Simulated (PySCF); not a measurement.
# ReH₆O₆−: ligand-field states

What do calculations give for the ligand-field states of ReH₆O₆−?

Programs: PySCF 2.14.0, with routines of our own; each step states its level. All values are computed. Atoms count from 0.

## 1. The system as given

13 atoms, charge -1, states of the metal's open shell are computed; geometry from: model geometry, bond lengths from ionic radii.

## 2. Ligand-field states: state-averaged CASSCF in water

Job settings and geometry (Å):

```
{"job": {"kind": "lf", "basis": {"metal": "x2c-TZVPall", "ligand": "x2c-SVPall"}, "nevpt": true, "solvent": "water"}, "charge": -1, "metal": "Re", "open_shell": "d2"}
Re     0.000000     0.000000     0.000000
O      0.000000     0.000000     1.910000
H      0.800000     0.000000     2.450000
O      0.000000     0.000000    -1.910000
H     -0.800000     0.000000    -2.450000
O      1.910000     0.000000     0.000000
H      2.450000     0.800000     0.000000
O     -1.910000     0.000000     0.000000
H     -2.450000    -0.800000     0.000000
O      0.000000     1.910000     0.000000
H      0.000000     2.450000     0.800000
O     -0.000000    -1.910000     0.000000
H     -0.000000    -2.450000    -0.800000
```

With the program's defaults for keys left out, this is: state-averaged CASSCF of the metal d shell, SC-NEVPT2 on the averaged canonical orbitals, state-interaction spin-orbit coupling.

Run with:

```
$ OMP_NUM_THREADS=1 python lf_run.py task.json out
```

The driver reads the jobs from task.json and runs them one after another.

Standard output:

```text
basis functions 195, electrons 130, active (2e, 5o)
stage 1: DIIS on the effective Fock matrix, level shift 0.30
cycle   1  E = -17140.5631117853  dE = -1.714e+04  max|g| = 1.548e+00
cycle   2  E = -17135.4997546074  dE =  5.063e+00  max|g| = 1.751e+00
cycle   3  E = -17140.0874151517  dE = -4.588e+00  max|g| = 1.065e+00
cycle   4  E = -17142.6674361905  dE = -2.580e+00  max|g| = 3.762e-01
cycle   5  E = -17142.9938879330  dE = -3.265e-01  max|g| = 1.298e-01
cycle   6  E = -17143.0270574323  dE = -3.317e-02  max|g| = 3.222e-02
cycle   7  E = -17143.0328722036  dE = -5.815e-03  max|g| = 1.748e-02
cycle   8  E = -17143.0343447338  dE = -1.473e-03  max|g| = 1.043e-02
cycle   9  E = -17143.0348189966  dE = -4.743e-04  max|g| = 4.443e-03
cycle  10  E = -17143.0349237668  dE = -1.048e-04  max|g| = 1.664e-03
[... 3 cycles left out ...]
cycle  14  E = -17143.0349628023  dE = -7.941e-07  max|g| = 1.642e-04
cycle  15  E = -17143.0349630827  dE = -2.804e-07  max|g| = 1.571e-04
cycle  16  E = -17143.0349632170  dE = -1.343e-07  max|g| = 1.212e-04
cycle  17  E = -17143.0349632850  dE = -6.791e-08  max|g| = 9.093e-05
cycle  18  E = -17143.0349633266  dE = -4.160e-08  max|g| = 7.071e-05
cycle  19  E = -17143.0349633496  dE = -2.301e-08  max|g| = 4.695e-05
cycle  20  E = -17143.0349633609  dE = -1.137e-08  max|g| = 3.068e-05
cycle  21  E = -17143.0349633663  dE = -5.341e-09  max|g| = 1.587e-05
cycle  22  E = -17143.0349633685  dE = -2.216e-09  max|g| = 1.200e-05
cycle  23  E = -17143.0349633693  dE = -7.640e-10  max|g| = 7.097e-06
converged average energy = -17143.0349633693

 mult deg   label        CASSCF/cm-1   NEVPT2/cm-1
   3   1   3Ag                 0.0           0.0
   3   2   3Eg               201.9         276.1
   1   2   1Eg              8829.8        7483.1
   1   1   1Ag              8919.0        7754.3
   1   2   1Eg              9930.9        8248.2
   1   1   1Ag             22158.4       18096.4
   3   1   3Ag             45471.5       45825.2
   3   2   3Eg             45841.8       46205.0
   3   1   3Ag             52931.5       50495.4
   3   2   3Eg             53969.5       51491.0
   1   2   1Eg             54711.0       53186.9
   1   1   1Ag             54651.0       53199.3
   1   1   1Ag             57677.0       54974.6
   1   2   1Eg             58188.1       55514.1
   3   1   3Ag             92459.7       92908.6
   1   2   1Eg            102647.3       99757.0
   1   1   1Ag            113514.2      106513.6

spin-orbit levels / cm-1
      0.00  x1  3Eg 0.70 3Ag 0.24 1Eg 0.04
      0.01  x1  3Eg 0.70 3Ag 0.24 1Eg 0.04
    148.68  x1  3Ag 0.68 3Eg 0.24 1Ag 0.06
    161.99  x2  3Eg 0.69 3Ag 0.25 1Eg 0.03
   4163.08  x2  3Eg 0.51 3Ag 0.48
   4547.12  x1  3Eg 0.99
   4975.50  x1  3Eg 0.69 3Ag 0.23 1Ag 0.07
  10226.28  x2  1Eg 0.93 3Eg 0.05
  10568.47  x1  1Ag 0.93 3Ag 0.05
  11137.29  x1  1Eg 0.93 3Eg 0.04
  11137.31  x1  1Eg 0.93 3Eg 0.04
  21454.99  x1  1Ag 0.91 3Eg 0.05
  47267.85  x1  3Eg 0.62 3Ag 0.38
  47740.59  x2  3Ag 0.68 3Eg 0.24 3Ag 0.04
  47911.89  x1  3Eg 0.96
  48796.40  x1  3Eg 0.68 3Ag 0.20 3Ag 0.07
  48796.43  x1  3Eg 0.68 3Ag 0.20 3Ag 0.07
  48808.19  x1  3Ag 0.56 3Eg 0.36 3Eg 0.04
  49395.85  x1  3Eg 0.90 3Eg 0.07
  49395.86  x1  3Eg 0.90 3Eg 0.07
  51917.70  x1  3Ag 0.57 3Eg 0.38
  52802.81  x1  3Ag 0.50 3Eg 0.37 1Eg 0.06
  52802.83  x1  3Ag 0.50 3Eg 0.37 1Eg 0.06
  53176.85  x1  3Eg 0.83 1Ag 0.07 1Ag 0.05
  53244.98  x1  3Eg 0.53 1Ag 0.28 3Ag 0.16
  53450.95  x1  3Eg 0.44 1Eg 0.41 3Ag 0.13
  53450.99  x1  3Eg 0.44 1Eg 0.41 3Ag 0.13
  55785.87  x1  3Eg 0.69 3Ag 0.19 3Eg 0.07
  55785.89  x1  3Eg 0.69 3Ag 0.19 3Eg 0.07
  57672.66  x1  1Ag 0.61 3Ag 0.21 3Eg 0.15
```

Wall time 33 s (1 thread of Arm Neoverse V1, shared host); peak memory 0.58 GiB.

Warnings kept with the result: strongly covalent, metal-shell active space is small for this complex; spin Hamiltonian not valid, low-lying orbital states.

Key values:

| quantity | value |
| --- | --- |
| spin-orbit constant ζ | 3153 cm⁻¹ |

Powder susceptibility:

| T (K) | χT (cm³ K/mol) | μ(eff) |
| --- | --- | --- |
| 2 | 0.005 | 0.21 |
| 5 | 0.008 | 0.26 |
| 10 | 0.014 | 0.33 |
| 20 | 0.024 | 0.44 |
| 30 | 0.034 | 0.52 |
| 50 | 0.055 | 0.66 |
| 75 | 0.079 | 0.80 |
| 100 | 0.099 | 0.89 |
| 150 | 0.125 | 1.00 |
| 200 | 0.143 | 1.07 |
| 250 | 0.157 | 1.12 |
| 300 | 0.169 | 1.16 |

Orbitals, density, ELF and potential are computed afterwards from the orbital file.

The spin density lies nearest to Re0 70 %.

## 3. Ligand-field states: state-averaged CASSCF (bond length × 0.92) in water

Job settings and geometry (Å):

```
{"job": {"kind": "lf", "basis": {"metal": "x2c-TZVPall", "ligand": "x2c-SVPall"}, "nevpt": true, "solvent": "water", "reuse": true}, "charge": -1, "metal": "Re", "open_shell": "d2"}
Re     0.000000     0.000000     0.000000
O      0.000000     0.000000     1.757200
H      0.800000     0.000000     2.297200
O      0.000000     0.000000    -1.757200
H     -0.800000     0.000000    -2.297200
O      1.757200     0.000000     0.000000
H      2.297200     0.800000     0.000000
O     -1.757200     0.000000     0.000000
H     -2.297200    -0.800000     0.000000
O      0.000000     1.757200     0.000000
H      0.000000     2.297200     0.800000
O     -0.000000    -1.757200     0.000000
H     -0.000000    -2.297200    -0.800000
```

With the program's defaults for keys left out, this is: state-averaged CASSCF of the metal d shell, SC-NEVPT2 on the averaged canonical orbitals, state-interaction spin-orbit coupling.

Standard output:

```text
basis functions 195, electrons 130, active (2e, 5o)
start from the orbitals of the previous structure
stage 1: DIIS on the effective Fock matrix, level shift 0.30
cycle   1  E = -17130.2829588960  dE = -1.713e+04  max|g| = 6.058e+01
cycle   2  E = -17138.8690075860  dE = -8.586e+00  max|g| = 9.699e-01
cycle   3  E = -17141.5436249220  dE = -2.675e+00  max|g| = 9.172e-01
cycle   4  E = -17142.6060163592  dE = -1.062e+00  max|g| = 2.915e-01
cycle   5  E = -17142.8165493698  dE = -2.105e-01  max|g| = 4.543e-02
cycle   6  E = -17142.8221156853  dE = -5.566e-03  max|g| = 2.154e-02
cycle   7  E = -17142.8238109080  dE = -1.695e-03  max|g| = 9.575e-03
cycle   8  E = -17142.8246367462  dE = -8.258e-04  max|g| = 6.066e-03
cycle   9  E = -17142.8252133968  dE = -5.767e-04  max|g| = 4.971e-03
cycle  10  E = -17142.8256793099  dE = -4.659e-04  max|g| = 3.978e-03
...
cycle  38  E = -17142.8611955566  dE = -6.236e-04  max|g| = 7.970e-03
cycle  39  E = -17142.8614891224  dE = -2.936e-04  max|g| = 3.780e-03
cycle  40  E = -17142.8616890044  dE = -1.999e-04  max|g| = 2.010e-03
cycle  41  E = -17142.8617410924  dE = -5.209e-05  max|g| = 1.386e-03
cycle  42  E = -17142.8617677819  dE = -2.669e-05  max|g| = 8.698e-04
cycle  43  E = -17142.8617744041  dE = -6.622e-06  max|g| = 6.084e-04
cycle  44  E = -17142.8617767877  dE = -2.384e-06  max|g| = 2.869e-04
cycle  45  E = -17142.8617773864  dE = -5.988e-07  max|g| = 1.343e-04
cycle  46  E = -17142.8617775147  dE = -1.282e-07  max|g| = 6.062e-05
cycle  47  E = -17142.8617775424  dE = -2.779e-08  max|g| = 2.488e-05
cycle  48  E = -17142.8617775466  dE = -4.107e-09  max|g| = 7.382e-06
converged average energy = -17142.8617775466

 mult deg   label        CASSCF/cm-1   NEVPT2/cm-1
   3   1   3T1g                0.0           0.0
   3   1   3T1g              432.6         219.1
   3   1   3T1g              169.2         382.6
   1   1   1T2g             7591.7        6240.2
   1   1   1T2g             7194.1        6395.5
   1   1   1Eg              9087.1        6500.8
   1   1   1T2g             7340.7        6562.6
   1   1   1Eg              8600.8        6657.9
   1   1   1Ag             19418.9       14742.6
   3   1   3T1g            27741.3       25300.7
   3   1   3T2g            27524.9       25341.4
   1   1   1T1g            28291.6       25687.3
   1   1   1T2g            28116.1       25813.5
   3   1   3T1g            28444.0       25961.1
   1   1   1Eg             99438.6       26717.4
   1   1   1T1g            29555.7       26768.3
   3   1   3T2g            49988.3       48638.3
   3   1   3T2g            50770.4       49105.3
   3   1   3T1g            53058.5       50540.4
   1   1   1T2g            53654.6       51078.8
   1   1   1T2g            54461.1       51561.6
   1   1   1T1g            55303.3       52177.1
   3   1   3Ag            101791.9       60766.0
   1   1   1Eg            106261.2       60953.6
   1   1   1A1g           120473.4       93106.8

spin-orbit levels / cm-1
      0.00  x1  3T1g 0.54 3T1g 0.23 3T1g 0.18
     16.41  x1  3T1g 0.39 3T1g 0.33 3T1g 0.23
     51.68  x1  3T1g 0.50 3T1g 0.23 3T1g 0.21
    181.76  x1  3T1g 0.45 3T1g 0.33 3T1g 0.15
    226.75  x1  3T1g 0.45 3T1g 0.36 3T1g 0.13
   3289.14  x1  3T1g 0.52 3T1g 0.47
   3358.04  x1  3T1g 0.53 3T1g 0.41 3T1g 0.06
   3706.98  x1  3T1g 0.52 3T1g 0.42 3T1g 0.06
   3747.11  x1  3T1g 0.36 3T1g 0.34 3T1g 0.22
   8531.21  x1  1T2g 0.82 1T2g 0.13 3T1g 0.03
   8675.53  x1  1T2g 0.71 1T2g 0.12 1T2g 0.10
   8838.38  x1  1T2g 0.68 1Eg 0.16 1T2g 0.09
   8876.90  x1  1Eg 0.78 1T2g 0.15 3T1g 0.03
   8964.17  x1  1Eg 0.92
  17704.14  x1  1Ag 0.91
  25606.39  x1  3T2g 0.51 3T1g 0.49
  25613.03  x1  3T2g 0.51 3T1g 0.49
  25774.81  x1  3T2g 0.58 1T1g 0.33 3T1g 0.06
  25818.11  x1  3T1g 0.58 1T2g 0.33 3T2g 0.06
  26322.31  x1  3T1g 0.61 3T1g 0.21 3T2g 0.18
  26420.63  x1  3T1g 0.61 1T1g 0.31 3T2g 0.07
  26436.81  x1  3T1g 0.62 1T2g 0.30 3T1g 0.07
  26770.65  x1  1T1g 0.51 3T1g 0.26 3T2g 0.23
  28623.12  x1  1Eg 0.99
  30209.81  x1  3T1g 0.38 3T2g 0.31 3T1g 0.31
  30327.54  x1  3T1g 0.35 1T1g 0.34 3T2g 0.27
  30365.86  x1  3T1g 0.35 1T2g 0.35 3T1g 0.26
  30577.65  x1  1T1g 0.48 3T2g 0.26 3T1g 0.25
  49404.63  x1  3T2g 0.60 3T2g 0.37
  49408.32  x1  3T2g 0.59 3T2g 0.38
```

It took 41 s on 1 thread of Arm Neoverse V1, shared host; peak memory 0.59 GiB.

Warnings kept with the result: an active orbital is not mainly the metal shell; spin Hamiltonian not valid, low-lying orbital states.

An active orbital is only 0 % metal, under the run's own bar for a metal shell, so levels, ζ, ground spin and magnetism of this run may not be those of the metal's shell and are not read here.

## 4. Ligand-field states: state-averaged CASSCF (bond length × 0.95) in water

Job settings and geometry (Å):

```
{"job": {"kind": "lf", "basis": {"metal": "x2c-TZVPall", "ligand": "x2c-SVPall"}, "nevpt": true, "solvent": "water", "reuse": true}, "charge": -1, "metal": "Re", "open_shell": "d2"}
Re     0.000000     0.000000     0.000000
O      0.000000     0.000000     1.814500
H      0.800000     0.000000     2.354500
O      0.000000     0.000000    -1.814500
H     -0.800000     0.000000    -2.354500
O      1.814500     0.000000     0.000000
H      2.354500     0.800000     0.000000
O     -1.814500     0.000000     0.000000
H     -2.354500    -0.800000     0.000000
O      0.000000     1.814500     0.000000
H      0.000000     2.354500     0.800000
O     -0.000000    -1.814500     0.000000
H     -0.000000    -2.354500    -0.800000
```

Level: state-averaged CASSCF of the metal d shell, SC-NEVPT2 on the averaged canonical orbitals, state-interaction spin-orbit coupling.

Standard output:

```text
basis functions 195, electrons 130, active (2e, 5o)
start from the orbitals of the previous structure
stage 1: DIIS on the effective Fock matrix, level shift 0.30
cycle   1  E = -17140.0034373396  dE = -1.714e+04  max|g| = 2.430e+01
cycle   2  E = -17141.8674988672  dE = -1.864e+00  max|g| = 5.506e-01
cycle   3  E = -17142.0217614321  dE = -1.543e-01  max|g| = 8.434e-02
cycle   4  E = -17142.0952683297  dE = -7.351e-02  max|g| = 1.729e-01
cycle   5  E = -17142.1815808537  dE = -8.631e-02  max|g| = 1.938e-01
cycle   6  E = -17142.2737204174  dE = -9.214e-02  max|g| = 2.442e-01
cycle   7  E = -17142.2651067457  dE =  8.614e-03  max|g| = 3.413e-01
cycle   8  E = -17142.3150037799  dE = -4.990e-02  max|g| = 4.143e-01
cycle   9  E = -17142.5101793276  dE = -1.952e-01  max|g| = 6.399e-01
cycle  10  E = -17142.7027977794  dE = -1.926e-01  max|g| = 5.640e-01
cycle  11  E = -17142.8194211642  dE = -1.166e-01  max|g| = 4.018e-01
cycle  12  E = -17142.8732789488  dE = -5.386e-02  max|g| = 2.744e-01
cycle  13  E = -17142.8965594161  dE = -2.328e-02  max|g| = 2.059e-01
cycle  14  E = -17142.9241375414  dE = -2.758e-02  max|g| = 1.465e-01
cycle  15  E = -17142.9376949448  dE = -1.356e-02  max|g| = 6.598e-02
stage 2: quasi-Newton rotations from the point of smallest gradient
cycle  17  E = -17142.9417215827  dE = -4.027e-03  max|g| = 5.220e-02
cycle  18  E = -17142.9465489535  dE = -4.827e-03  max|g| = 8.288e-03
cycle  19  E = -17142.9468790003  dE = -3.300e-04  max|g| = 3.643e-03
cycle  20  E = -17142.9469993182  dE = -1.203e-04  max|g| = 1.702e-03
cycle  21  E = -17142.9470227305  dE = -2.341e-05  max|g| = 1.577e-03
cycle  22  E = -17142.9470296235  dE = -6.893e-06  max|g| = 5.465e-04
cycle  23  E = -17142.9470306143  dE = -9.908e-07  max|g| = 1.601e-04
cycle  24  E = -17142.9470308554  dE = -2.411e-07  max|g| = 1.313e-04
cycle  25  E = -17142.9470309377  dE = -8.234e-08  max|g| = 5.513e-05
cycle  26  E = -17142.9470309732  dE = -3.543e-08  max|g| = 2.705e-05
cycle  27  E = -17142.9470309889  dE = -1.576e-08  max|g| = 1.954e-05
cycle  28  E = -17142.9470309997  dE = -1.081e-08  max|g| = 2.002e-05
cycle  29  E = -17142.9470310043  dE = -4.515e-09  max|g| = 9.400e-06
converged average energy = -17142.9470310043

 mult deg   label        CASSCF/cm-1   NEVPT2/cm-1
   3   1   3T1g                0.0           0.0
   3   1   3T1g              426.1          80.9
   3   1   3T1g              343.2         108.8
   1   1   1T2g             8107.0        6581.0
   1   1   1T2g             8148.4        6864.7
   1   1   1T2g             7708.9        6904.3
   1   1   1Eg              9594.5        7011.2
   1   1   1Eg              9080.0        7247.5
   1   1   1A1g           127055.4       12665.1
   1   1   1Ag             20707.5       16078.2
   3   1   3T2g            40042.3       27590.4
   3   1   3T1g            40287.9       27598.5
   1   1   1T1g            40726.3       27919.0
   1   1   1T2g            40508.4       27927.7
   3   1   3T1g            41082.6       28280.1
   1   1   1T1g            41768.0       28884.8
   3   1   3T2g            53091.8       51194.1
   3   1   3T1g            56149.1       52847.1
   3   1   3T1g            58238.9       54488.6
   1   1   1T2g            59808.2       56340.4
   1   1   1T1g            61284.1       56937.5
   1   1   1T1g            62110.9       57845.5
   1   1   1Eg            104181.8       74147.5
   3   1   3Ag            102474.3       74159.1
   1   1   1Eg            118919.9      108208.8

spin-orbit levels / cm-1
      0.00  x1  3T1g 0.44 3T1g 0.32 3T1g 0.19
     15.19  x1  3T1g 0.45 3T1g 0.38 3T1g 0.12
    151.60  x1  3T1g 0.49 3T1g 0.42 1T2g 0.04
    203.04  x1  3T1g 0.45 3T1g 0.27 3T1g 0.21
    295.26  x1  3T1g 0.52 3T1g 0.25 3T1g 0.17
   3592.31  x1  3T1g 0.48 3T1g 0.41 3T1g 0.10
   3621.05  x1  3T1g 0.40 3T1g 0.39 3T1g 0.21
   3888.84  x1  3T1g 0.48 3T1g 0.40 3T1g 0.11
   4096.39  x1  3T1g 0.35 3T1g 0.32 3T1g 0.25
   9143.86  x1  1T2g 0.93
   9354.76  x1  1T2g 0.81 1T2g 0.13
   9548.22  x1  1T2g 0.77 1T2g 0.12
   9711.80  x1  1Eg 0.90 3T1g 0.04
   9839.92  x1  1Eg 0.91 3T1g 0.04
  14910.68  x1  1A1g 1.00
  19313.33  x1  1Ag 0.92
  28112.34  x1  3T2g 0.54 3T1g 0.45
  28114.26  x1  3T2g 0.53 3T1g 0.46
  28243.77  x1  3T2g 0.58 1T1g 0.30 3T1g 0.05
  28281.85  x1  3T1g 0.51 1T2g 0.39 3T2g 0.05
  28925.55  x1  3T1g 0.61 3T1g 0.24 3T2g 0.15
  28985.11  x1  3T1g 0.63 1T2g 0.19 3T1g 0.14
  29015.42  x1  3T1g 0.61 1T1g 0.28 3T2g 0.07
  29267.72  x1  1T1g 0.54 3T1g 0.26 3T2g 0.20
  32947.23  x1  3T1g 0.39 3T1g 0.31 3T2g 0.31
  33047.78  x1  3T1g 0.36 1T1g 0.34 3T2g 0.29
  33055.17  x1  3T1g 0.36 1T2g 0.34 3T1g 0.30
  33207.75  x1  1T1g 0.45 3T2g 0.27 3T1g 0.27
  52808.42  x1  3T2g 0.79 3T1g 0.17
  52839.21  x1  3T2g 0.77 3T1g 0.20
```

Wall time 30 s (1 thread of Arm Neoverse V1, shared host); peak memory 0.58 GiB.

Warnings kept with the result: an active orbital is not mainly the metal shell; spin Hamiltonian not valid, low-lying orbital states.

An active orbital is only 0 % metal, under the run's own bar for a metal shell, so levels, ζ, ground spin and magnetism of this run may not be those of the metal's shell and are not read here.

[end of part 1 of 2]
